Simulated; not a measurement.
# ThSb2 (UAs2 type): from the first guess to the electronic structure

Task: find the zero-pressure cell of ThSb2 (UAs2 type) and describe its electrons.

Program: an electronic-structure code. Level of theory: DFT PBE, scalar-relativistic, plane waves, PAW. These are calculated values, not measurements.

2 further runs of the same task are left out: 2 that didn't finish.

## 1. The system as given

The structure is tetragonal, space group P4/nmm (No. 129). Conventional cell: a = 4.740 Å, b = 4.740 Å, c = 8.356 Å, α = 90.00°, β = 90.00°, γ = 90.00°. Around Th (site symmetry 4mm) lie 4 Sb at 2.93 Å. Sb (site symmetry 4mm) has 5 Th at 3.56 to 3.71 Å and 4 Sb at 3.77 Å as nearest neighbours. Sb (site symmetry -4m2) has 4 Th at 2.93 Å and 4 Sb at 3.35 Å as nearest neighbours.

As a file:

```
CELL_PARAMETERS angstrom
4.73954 0.00000 0.00000
0.00000 4.73954 0.00000
0.00000 0.00000 8.35589
ATOMIC_POSITIONS crystal
Th 0.50000 0.00000 0.20580
Th 0.00000 0.50000 0.79420
Sb 0.50000 0.00000 0.64970
Sb 0.00000 0.50000 0.35030
Sb 0.00000 0.00000 0.00000
Sb 0.50000 0.50000 0.00000
```

## 2. The first run (PBE, 4×4×2 mesh)

Input file input.yaml:

```yaml
crystal:
  lattice:
    - [4.7395397999, 0.0, 0.0]
    - [0.0, 4.7395397999, 0.0]
    - [0.0, 0.0, 8.3558893893]
  atoms:
    - { symbol: Th, position: [0.5, 0.0, 0.2058] }
    - { symbol: Th, position: [0.0, 0.5, 0.7942] }
    - { symbol: Sb, position: [0.5, 0.0, 0.6497] }
    - { symbol: Sb, position: [0.0, 0.5, 0.3503] }
    - { symbol: Sb, position: [0.0, 0.0, 0.0] }
    - { symbol: Sb, position: [0.5, 0.5, 0.0] }
basis:
  ecutwfc: 420
  ecutrho_ratio: 4
kpoints:
  mp_grid: { grid: [4, 4, 2] }
hamiltonian:
  xc: pbe
scf:
  occupations: { method: gaussian, width: 0.05 }
output:
  forces: true
  stress: true
  eigenvalues: true
```

Launch:

```
dft run input.yaml --threads 4 --pin off --max-ram 8192MiB --backend cpu --events-out ev --progress --plain --runs-dir out
```

The log of the run, shortened:

```text
Warning: RAYON_NUM_THREADS=4 ignored (pool sized by the plan → 4); use --threads N
[...]
Pseudopotentials: kind: paw
Pseudopotential: Th, paw, valence charge 12, recommended cutoff 420 eV (normal), Th.paw
Pseudopotential: Sb, paw, valence charge 15, recommended cutoff 420 eV (normal), Sb.paw
Functional definition: PBE
[...]
Crystal: 6 atoms, lattice volume = 187.700 Å³
Basis set: ecut = 420 eV, 3635 PW (Γ), exchange–correlation on 64×64×120 points (8 copies of the dense FFT grid, shifted against one another)
Bands: 51, of which v1, the nominal top of the filled ones, is band 42 counted from 1 (41 counted from 0)
Symmetry: 16 space group operations
Space group: P4/nmm (ITA 129), of the structure as read, at distance tolerance 5.7e-5 Å
[...]
SCF converged after 8 iterations
Free energy (F): -52405.819572 eV
[...]
E sigma→0 (E₀):  -52405.813861 eV
Entropy (-TS):   -0.011422 eV (-1.904 meV/atom)
Fermi energy:    11.345944 eV
[...]
--- Forces (eV/Å), atoms counted from 1 ---
  atom   1  Th     0.00000000     0.00000000     4.79448684
  atom   2  Th     0.00000000     0.00000000    -4.79448684
  atom   3  Sb     0.00000000     0.00000000    -0.02201643
  atom   4  Sb     0.00000000     0.00000000     0.02201643
  atom   5  Sb     0.00000000     0.00000000     0.00000000
  atom   6  Sb     0.00000000     0.00000000    -0.00000000
[...]
--- Stress (GPa, compression-positive) ---
        5.317313       0.000000       0.000000
        0.000000       5.317313       0.000000
        0.000000       0.000000       8.111682
  P = ⅓ Tr σ = 6.2488 GPa (62.488 kbar)
--- Band table (eV; the first three rows and the last of 12) ---
[...]
```

It took 2.4 s on 4 threads of Arm Neoverse V1, shared host; peak memory 0.59 GiB.

Result: volume 31.283 Å³/atom, pressure 6.25 GPa, metallic.

## 3. Shape and atoms relaxed at this volume (PBE, 4×4×2 mesh)

input.yaml, as its differences from that of step 2:

```diff
@@ -25 +25,5 @@
   eigenvalues: true
+relax:
+  f_tol: 0.04
+  max_steps: 40
+  cell: { stress_tol: 0.4, fix: [volume] }
```

Launch:

```
dft run input.yaml --threads 4 --pin off --max-ram 8192MiB --backend cpu --events-out ev --progress --plain --runs-dir out
```

The log of the run:

```text
Warning: RAYON_NUM_THREADS=4 ignored (pool sized by the plan → 4); use --threads N
Engine: dft, aarch64-unknown-linux-gnu
Pseudopotentials: kind: paw
Pseudopotential: Th, paw, valence charge 12, recommended cutoff 420 eV (normal), Th.paw
Pseudopotential: Sb, paw, valence charge 15, recommended cutoff 420 eV (normal), Sb.paw
Functional definition: PBE
  parameter kappa = 0.804
  parameter beta = 0.06672455060314922
  exchange = pbe_x(kappa = kappa, mu = beta*pi^2/3)
  correlation = pbe_c(beta = beta)
Crystal: 6 atoms, lattice volume = 187.700 Å³
Basis set: ecut = 420 eV, 3635 PW (Γ), exchange–correlation on 64×64×120 points (8 copies of the dense FFT grid, shifted against one another)
Bands: 51, of which v1, the nominal top of the filled ones, is band 42 counted from 1 (41 counted from 0)
Symmetry: 16 space group operations
Space group: P4/nmm (ITA 129), of the structure as read, at distance tolerance 5.7e-5 Å
k-points: 12 of 32
Non-local potential: Th, projectors of the file, l = 0: 3, l = 1: 2, l = 2: 2, l = 3: 3
Non-local potential: Sb, projectors of the file, l = 0: 2, l = 1: 2, l = 2: 2, l = 3: 2
PAW form: soft (Blöchl's): semilocal exchange-correlation on the pseudo side does not see the compensation charge
PAW one-centre angular grid: Th, 590 points (default); XC on 64 Gauss nodes
PAW one-centre angular grid: Sb, 590 points (default); XC on 64 Gauss nodes
Initial density: superposition of atomic densities (neutral atoms: chi_scale 0, normalization atom), corrected by the library's trained network
Initial wavefunctions: pseudopotential atomic-orbital guess
Functional: x = pbe(κ = 0.804, μ = 0.2195149727645171), c = pbe(β = 0.06672455060314922)
SCF iter   1: F=—  HF=-52405.800072 eV  |F-HF|=—  |Δ(HF+E_count)|=         —  Δρ=7.38e-3  dr2=5.80e-2  ethr=1.77e-3  ⟨swp⟩=7.1  Hψ=2399  notcnv=0
preconditioner: auto → Resta (q_TF=auto, 2.386 Å⁻¹)  ε∞=7.8  [insulator: Δε(μ)=0.074 eV  Ē_g=5.494 eV  σ=0.050 eV  W_gap=0.52  n_scr=38 (ndim 8)  ℏωp=14.3 eV  f_vac=0.001  D(μ)=8.27/eV (n_scr^D=66)  ε∞_Penn≈7.8]
SCF iter   2: F=—  HF=-52405.811145 eV  |F-HF|=—  |Δ(HF+E_count)|=   1.11e-2  Δρ=4.18e-3  dr2=1.58e-2  ethr=6.91e-5  ⟨swp⟩=3.2  Hψ=1251  notcnv=0  defer=33
preconditioner: auto → Kerker (q_TF=auto, 2.386 Å⁻¹)  [metal: Δε(μ)=0.062 eV  Ē_g=5.497 eV  σ=0.050 eV  W_gap=0.48  n_scr=38 (ndim 8)  ℏωp=14.3 eV  f_vac=0.000  D(μ)=8.62/eV (n_scr^D=66)]
SCF iter   3: F=—  HF=-52405.819610 eV  |F-HF|=—  |Δ(HF+E_count)|=   8.46e-3  Δρ=8.05e-4  dr2=1.37e-3  ethr=1.88e-5  ⟨swp⟩=2.1  Hψ=886  notcnv=0  defer=33
SCF iter   4: F=—  HF=-52405.819578 eV  |F-HF|=—  |Δ(HF+E_count)|=   3.17e-5  Δρ=2.92e-4  dr2=3.04e-4  ethr=1.64e-6  ⟨swp⟩=2.0  Hψ=1058  notcnv=0  defer=33
SCF iter   5: F=—  HF=-52405.819603 eV  |F-HF|=—  |Δ(HF+E_count)|=   2.47e-5  Δρ=7.26e-5  dr2=1.25e-5  ethr=3.62e-7  ⟨swp⟩=2.2  Hψ=801  notcnv=0  defer=33
SCF iter   6: F=—  HF=-52405.819572 eV  |F-HF|=—  |Δ(HF+E_count)|=   3.10e-5  Δρ=2.46e-5  dr2=1.54e-6  ethr=1.48e-8  ⟨swp⟩=2.5  Hψ=964  notcnv=0  defer=33
SCF iter   7: F=—  HF=-52405.819572 eV  |F-HF|=—  |Δ(HF+E_count)|=   3.07e-7  Δρ=7.05e-6  dr2=2.40e-7  ethr=1.84e-9  ⟨swp⟩=2.0  Hψ=944  notcnv=0  defer=33
SCF iter   8: F=-52405.819572 eV  HF=-52405.819572 eV  |F-HF|=8.74e-9  |Δ(HF+E_count)|=   1.64e-9  Δρ=2.62e-6  dr2=2.40e-8  ethr=1.19e-10  ⟨swp⟩=13.9  Hψ=2799  notcnv=0
SCF 1 converged in 8 iterations: F = -52405.819572 eV  dr2 = 2.40e-8
relax step   1: F+E_penalty+E_count = -52405.81957185 eV  Δ(F+E_penalty+E_count) = +0.000e0 eV  max|allowed force component| = 4.794e0 eV/Å  Δτ_max = 0.0000 Å  P = +6.249 GPa  Ω = 187.700 Å³  fix = [volume]  reactions: volume +6.249 GPa  (8 SCF iters, dr2 threshold 1.00e-7 eV, accepted)
[... from here on, the SCF cycles and remarks between the steps are left out ...]
relax step   2: F+E_penalty+E_count = -52407.51713888 eV  Δ(F+E_penalty+E_count) = -1.698e0 eV  max|allowed force component| = 3.741e0 eV/Å  Δτ_max = 0.1952 Å  P = +1.701 GPa  Ω = 187.700 Å³  energy of the carried Pulay correction = +2.213e-17 eV  fix = [volume]  reactions: volume +1.701 GPa  (9 SCF iters, dr2 threshold 6.00e-7 eV, accepted)
relax step   3: F+E_penalty+E_count = -52408.90116477 eV  Δ(F+E_penalty+E_count) = -1.384e0 eV  max|allowed force component| = 2.222e0 eV/Å  Δτ_max = 0.1950 Å  P = -1.652 GPa  Ω = 187.700 Å³  fix = [volume]  reactions: volume -1.652 GPa  (7 SCF iters, dr2 threshold 6.00e-7 eV, accepted)
relax step   4: F+E_penalty+E_count = -52409.70776668 eV  Δ(F+E_penalty+E_count) = -8.066e-1 eV  max|allowed force component| = 2.422e-1 eV/Å  Δτ_max = 0.1949 Å  P = -3.428 GPa  Ω = 187.700 Å³  fix = [volume]  reactions: volume -3.428 GPa  (7 SCF iters, dr2 threshold 6.00e-7 eV, accepted)
relax step   5: F+E_penalty+E_count = -52409.82009559 eV  Δ(F+E_penalty+E_count) = -1.123e-1 eV  max|allowed force component| = 2.740e-1 eV/Å  Δτ_max = 0.0995 Å  P = -3.458 GPa  Ω = 187.700 Å³  energy of the carried Pulay correction = -5.533e-18 eV  fix = [volume]  reactions: volume -3.458 GPa  (6 SCF iters, dr2 threshold 6.00e-7 eV, accepted)
relax step   6: F+E_penalty+E_count = -52409.90985272 eV  Δ(F+E_penalty+E_count) = -8.976e-2 eV  max|allowed force component| = 7.335e-2 eV/Å  Δτ_max = 0.0242 Å  P = -3.385 GPa  Ω = 187.700 Å³  energy of the carried Pulay correction = +1.107e-17 eV  fix = [volume]  reactions: volume -3.385 GPa  (8 SCF iters, dr2 threshold 6.00e-7 eV, accepted)
relax step   7: F+E_penalty+E_count = -52409.91406638 eV  Δ(F+E_penalty+E_count) = -4.214e-3 eV  max|allowed force component| = 1.620e-2 eV/Å  Δτ_max = 0.0199 Å  P = -3.303 GPa  Ω = 187.700 Å³  energy of the carried Pulay correction = +1.107e-17 eV  fix = [volume]  reactions: volume -3.303 GPa  (5 SCF iters, dr2 threshold 6.00e-7 eV, accepted)
relax step   8: F+E_penalty+E_count = -52409.92255011 eV  Δ(F+E_penalty+E_count) = -8.484e-3 eV  max|allowed force component| = 1.439e-2 eV/Å  Δτ_max = 0.0000 Å  P = -3.199 GPa  Ω = 187.700 Å³  fix = [volume]  reactions: volume -3.199 GPa  stress off target by 2.39e-2 GPa on what of the cell is left free  SCF on the basis re-selected at this cell (its energy is not comparable with the rows above)  (5 SCF iters)
basis re-selected at this cell: Δ(F+E_penalty+E_count) = -8.484e-3 eV, ΔP = +0.104 GPa vs the last step (what re-selecting the basis moved, of the pressure what is left beyond the Pulay correction that the steps carried, after the strain that the cell walked since its last selection, with what the two solves' SCF thresholds leave and, on support functions, any second-order correction that the steps lacked; it is no measure of the basis error at this ecutwfc). The dense FFT grid was sized anew with the basis: this SCF ran on 30×30×64 points, the steps before it on 32×32×60, so part of this shift can come from that change (see relax.cell in the input reference). This SCF's stress stands 2.39e-2 GPa from its target on what of the cell is left free (relax.cell.stress_tol is 4.00e-1 GPa) and its largest allowed force component is 1.44e-2 eV/Å (relax.f_tol is 4.00e-2 eV/Å): within both
SCF converged after 5 iterations
Free energy (F): -52409.922550 eV
Harris-Foulkes:  -52409.922550 eV  (|F-HF|=2.76e-10)
Internal energy: -52409.918097 eV  (E = F + TS)
E sigma→0 (E₀):  -52409.920324 eV
Entropy (-TS):   -0.004453 eV (-0.742 meV/atom)
Fermi energy:    11.537564 eV
--- Per-component energies (eV) ---
  E_band       = -655.093062
  E_kinetic    = 1273.357614
  E_local      = -7163.577800  (includes V_loc(G=0)·N_el)
  E_nonlocal   = 1768.822140
  E_hartree    = 3141.144821
  E_xc         = -1329.055427
  E_vxc        = -737.179676  (∫ρ·V_xc dr)
  E_paw        = -42403.117468  (= ΣΔE_a)
  E_vpaw       = -2078.805133  (= ΣTr[D̂ρ^β])
  E_aug_tail   = -0.000007  (compensation charges beyond the density's cutoff)
  E_ewald      = -7697.491970
  E_smearing   = -0.004453  (= −TS)
  E_closure    = 0.000000  (closes the sum)
  Σ components = -52409.922550   (vs F -52409.922550, Δ=0.00e0)
--- Forces (eV/Å), atoms counted from 1 ---
  atom   1  Th    -0.00000000     0.00000000     0.00090166
  atom   2  Th    -0.00000000     0.00000000    -0.00090166
  atom   3  Sb     0.00000000     0.00000000     0.01439090
  atom   4  Sb     0.00000000     0.00000000    -0.01439090
  atom   5  Sb     0.00000000     0.00000000     0.00000000
  atom   6  Sb     0.00000000     0.00000000     0.00000000
  max |Σ_I F_I| component: 5.17e-26 eV/Å
--- Stress (GPa, compression-positive) ---
       -3.186865      -0.000000       0.000000
       -0.000000      -3.186865       0.000000
        0.000000       0.000000      -3.222705
  P = ⅓ Tr σ = -3.1988 GPa (-31.988 kbar)
--- Band table (eV; the first three rows and the last of 12) ---
  k-point 0: bands = ["-28.3925", "-28.3917", "-17.6102", "-17.5458", "-17.4586", "-17.4093", "-17.4093", "-17.3955", "-17.3890", "-17.3689", "-17.3689", "-17.3101", "-16.4264", "-16.4218", "-16.4120", "-16.4095", "-16.4095", "-16.4067", "-16.4032", "-16.4032", "-16.3866", "-16.3835", "-6.4250", "-6.2977", "-6.2036", "-6.2036", "-6.1872", "-6.1872", "0.2114", "2.4580", "2.9953", "5.0176", "7.8124", "8.2631", "8.2631", "8.8052", "9.9862", "10.3750", "10.3750", "11.2701", "11.4508", "11.4508", "11.9637", "12.7850", "12.9265", "12.9265", "12.9615", "13.1038", "13.1994", "13.1994", "13.2852"]
[... 3 lines left out ...]
--- Relaxed structure (7 steps of the walk, 7 accepted, 1 SCFs on fresh bases) ---
  F+E_penalty+E_count = -52409.92255011 eV   max|allowed force component| = 1.439e-2 eV/Å   (the final SCF, on the basis selected at the relaxed cell)
  cell:  # Å, volume = 187.7003 Å³
    - [4.452569051452962, 1.5942447042547001e-34, 0.0]
    - [1.5942447042547001e-34, 4.452569051452962, 0.0]
    - [0.0, 0.0, 9.467682925280974]
  atoms:
    - { symbol: Th, position: [0.5, -2.4322364098107406e-36, 0.2774998257451161] }
    - { symbol: Th, position: [-8.91147610762473e-35, 0.5, 0.7225001742548838] }
    - { symbol: Sb, position: [0.5, 4.432920336303605e-36, 0.6307278649599983] }
    - { symbol: Sb, position: [2.4854777506645195e-35, 0.5, 0.36927213504000167] }
    - { symbol: Sb, position: [5.564877539673034e-35, -1.3543472761903322e-35, 1.0380244371102968e-19] }
    - { symbol: Sb, position: [0.5, 0.5, 1.0380244371102975e-19] }
```

Wall time 21 s (4 threads of Arm Neoverse V1, shared host); peak memory 0.62 GiB.

Relaxation path:

```tsv
step	energy from step 1 (meV/atom)	largest force component (eV/Å)	pressure (GPa)	volume (Å³/atom)
1	0.0	4.794	6.25	31.283
2	-282.9	3.741	1.70	31.283
3	-513.6	2.222	-1.65	31.283
4	-648.0	0.242	-3.43	31.283
5	-666.8	0.274	-3.46	31.283
6	-681.7	0.073	-3.38	31.283
7	-682.4	0.016	-3.30	31.283
8	-683.8	0.014	-3.20	31.283
```

Step 1 is the start. Step 8 repeats the geometry before it on a plane-wave basis chosen anew for the final cell, which shifts the energy by -1.4 meV/atom. The run keeps the 16 symmetry operations that it found, so it can't reach a distortion that breaks them.

Read off: volume 31.283 Å³/atom, pressure -3.20 GPa, metallic.

[end of part 1 of 3]
